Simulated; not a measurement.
# CHBrI2 (bromodiiodomethane): HF/def2-TZVPP (density fitting with def2-universal-jkfit, core potential)

What is the vertical ionisation energy of CHBrI2 (bromodiiodomethane) at HF/def2-TZVPP (density fitting with def2-universal-jkfit, core potential)? 

The calculation is run with an electronic-structure code.

**1. Starting point**

CHBrI2 has 5 atoms, charge 0, and is taken as a singlet. As SMILES, `BrC(I)I`. Geometry: relaxed at PBE0-D4/def2-TZVP.

Bond lengths: Br1–C2 1.921 Å, C2–I3 2.131 Å, C2–I4 2.131 Å, C2–H5 1.083 Å. Angles: Br1–C2–I3 112.2°, Br1–C2–I4 112.2°, I3–C2–I4 112.6°, Br1–C2–H5 106.9°, I3–C2–H5 106.2°, I4–C2–H5 106.2°.

**2. Energy and gradient at HF/def2-TZVPP (density fitting with def2-universal-jkfit, core potential)**

Input file molecule.yaml:

```yaml
basis:
  gaussian:
    orbitals: def2-TZVPP
    fitting: {mean_field: def2-universal-jkfit}
crystal:
  periodic: [false, false, false]
  atoms:
    - symbol: Br
      position_ang: [-0.698500, 0.366400, 1.742700]
    - symbol: C
      position_ang: [0.065800, 0.111700, -0.001200]
    - symbol: I
      position_ang: [1.494300, -1.468800, -0.031900]
    - symbol: I
      position_ang: [-1.423200, -0.099100, -1.510600]
    - symbol: H
      position_ang: [0.611600, 1.016200, -0.240300]
hamiltonian:
  xc: hf
  pseudopotentials: {relativity: none}
output: {forces: true, orbitals: {seedname: orbitals}}
```

The run is started by

```
dft run molecule.yaml --threads 1 --pin off --max-ram 2610MiB --events-out events.jsonl --progress --plain --runs-dir runs
```

Standard output:

```text
Warning: RAYON_NUM_THREADS=1 ignored (pool sized by the plan → 1); use --threads N
Functional definition: HF
  name "HF"
  exchange = exact_x
  correlation = 0
795 factors; integrals over basis functions are off by at most 9.0e-1 eV
mean field evaluation 1: about -87188.3961 eV, gradient 2.0e1 eV
mean field evaluation 2: about -87189.0592 eV, gradient 2.1e1 eV
mean field evaluation 4: about -87189.9460 eV, gradient 1.1e0 eV
mean field evaluation 8: about -87189.9536 eV, gradient 2.0e-5 eV
mean field -87189.95362599 eV, -3204.1716962819 hartree, gradient 2.0e-5 eV, S^2 0.000000; 0 other end points of the search recorded, 0 dependent functions left out
the calculation of the forces begins
reference -87189.95362599 eV, -3204.1716962819 hartree; 46, 46 occupied and 147, 147 virtual orbitals, 795 factors
Total energy: -87189.95362599 eV, -3204.1716962819 hartree
Atom 0 at    -0.698500     0.366400     1.742700 Å, force    -0.036833     0.038808     0.108567 eV/Å
Atom 1 at     0.065800     0.111700    -0.001200 Å, force     0.284358     0.377347    -0.213466 eV/Å
Atom 2 at     1.494300    -1.468800    -0.031900 Å, force     0.059594    -0.029134     0.013901 eV/Å
Atom 3 at    -1.423200    -0.099100    -1.510600 Å, force    -0.048488     0.022000    -0.040504 eV/Å
Atom 4 at     0.611600     1.016200    -0.240300 Å, force    -0.258631    -0.409021     0.131501 eV/Å
Dipole moment:     0.103908     0.110845    -0.102274 e Å
```

Run time: 7.5 s. Hardware: 1 thread of Arm Neoverse V1, shared host; peak memory 0.39 GiB.

**3. The doublet cation at the same level**

molecule.yaml: that of step 2 with these lines changed.

```diff
@@ -1,5 +1 @@
-basis:
-  gaussian:
-    orbitals: def2-TZVPP
-    fitting: {mean_field: def2-universal-jkfit}
 crystal:
@@ -17,2 +13,10 @@
       position_ang: [0.611600, 1.016200, -0.240300]
+basis:
+  gaussian:
+    orbitals: def2-TZVPP
+    fitting: {mean_field: def2-universal-jkfit}
+total_charge: 1
+magnetization:
+  spin_polarized: true
+  initial_magnetization: 1
 hamiltonian:
```

The run is started by

```
dft run molecule.yaml --threads 1 --pin off --max-ram 2610MiB --events-out events.jsonl --progress --plain --runs-dir runs
```

Standard output, cut to the lines that bear on the results:

```text
Warning: RAYON_NUM_THREADS=1 ignored (pool sized by the plan → 1); use --threads N
Functional definition: HF
  name "HF"
[...]
795 factors; integrals over basis functions are off by at most 9.0e-1 eV
[...]
mean field -87180.99927362 eV, -3203.8426299017 hartree, gradient 7.5e-6 eV, S^2 0.765143; 6 other end points of the search recorded, 0 dependent functions left out
[...]
reference -87180.99927362 eV, -3203.8426299017 hartree; 46, 45 occupied and 147, 148 virtual orbitals, 795 factors
Total energy: -87180.99927362 eV, -3203.8426299017 hartree
Atom 0 at    -0.698500     0.366400     1.742700 Å, force    -0.211905    -0.007377    -0.325335 eV/Å
Atom 1 at     0.065800     0.111700    -0.001200 Å, force     0.964106     0.630213     1.044540 eV/Å
Atom 2 at     1.494300    -1.468800    -0.031900 Å, force    -0.292238    -0.087069    -0.391195 eV/Å
Atom 3 at    -1.423200    -0.099100    -1.510600 Å, force    -0.071345    -0.237175    -0.161801 eV/Å
Atom 4 at     0.611600     1.016200    -0.240300 Å, force    -0.388618    -0.298591    -0.166209 eV/Å
Dipole moment:    -0.444774     0.294208    -0.697839 e Å
```

Wall time 2.9 min (1 thread of Arm Neoverse V1, shared host); peak memory 0.59 GiB.

**4. What came out**

Level: HF/def2-TZVPP (density fitting with def2-universal-jkfit, core potential).

```
                                          quantity           value
                      singlet CHBrI2: total energy  -3204.17170 Eh
                     singlet CHBrI2: dipole moment          0.88 D
                       singlet CHBrI2: HOMO energy        -9.92 eV
                       singlet CHBrI2: LUMO energy         0.85 eV
                     singlet CHBrI2: HOMO–LUMO gap        10.77 eV
          singlet CHBrI2: largest force on an atom      0.518 eV/Å
                      doublet cation: total energy  -3203.84263 Eh
doublet cation: HOMO energy (highest over α and β)       -14.79 eV
 doublet cation: LUMO energy (lowest over α and β)        -7.77 eV
                              doublet cation: ⟨S²⟩           0.765
          doublet cation: largest force on an atom      1.555 eV/Å
vertical ionisation energy (to the doublet cation)        8.954 eV
```

In words: Removing an electron at fixed nuclei costs 8.95 eV (206 kcal/mol). The largest force (singlet CHBrI2) is 0.52 eV/Å: the shape isn't a stationary point for this species at this level. The negative HOMO energy of the first species, 9.92 eV, lies 0.97 eV above that difference. Mulliken charges (singlet CHBrI2) run from -0.16 on C2 to +0.17 on H5; they depend strongly on the basis.
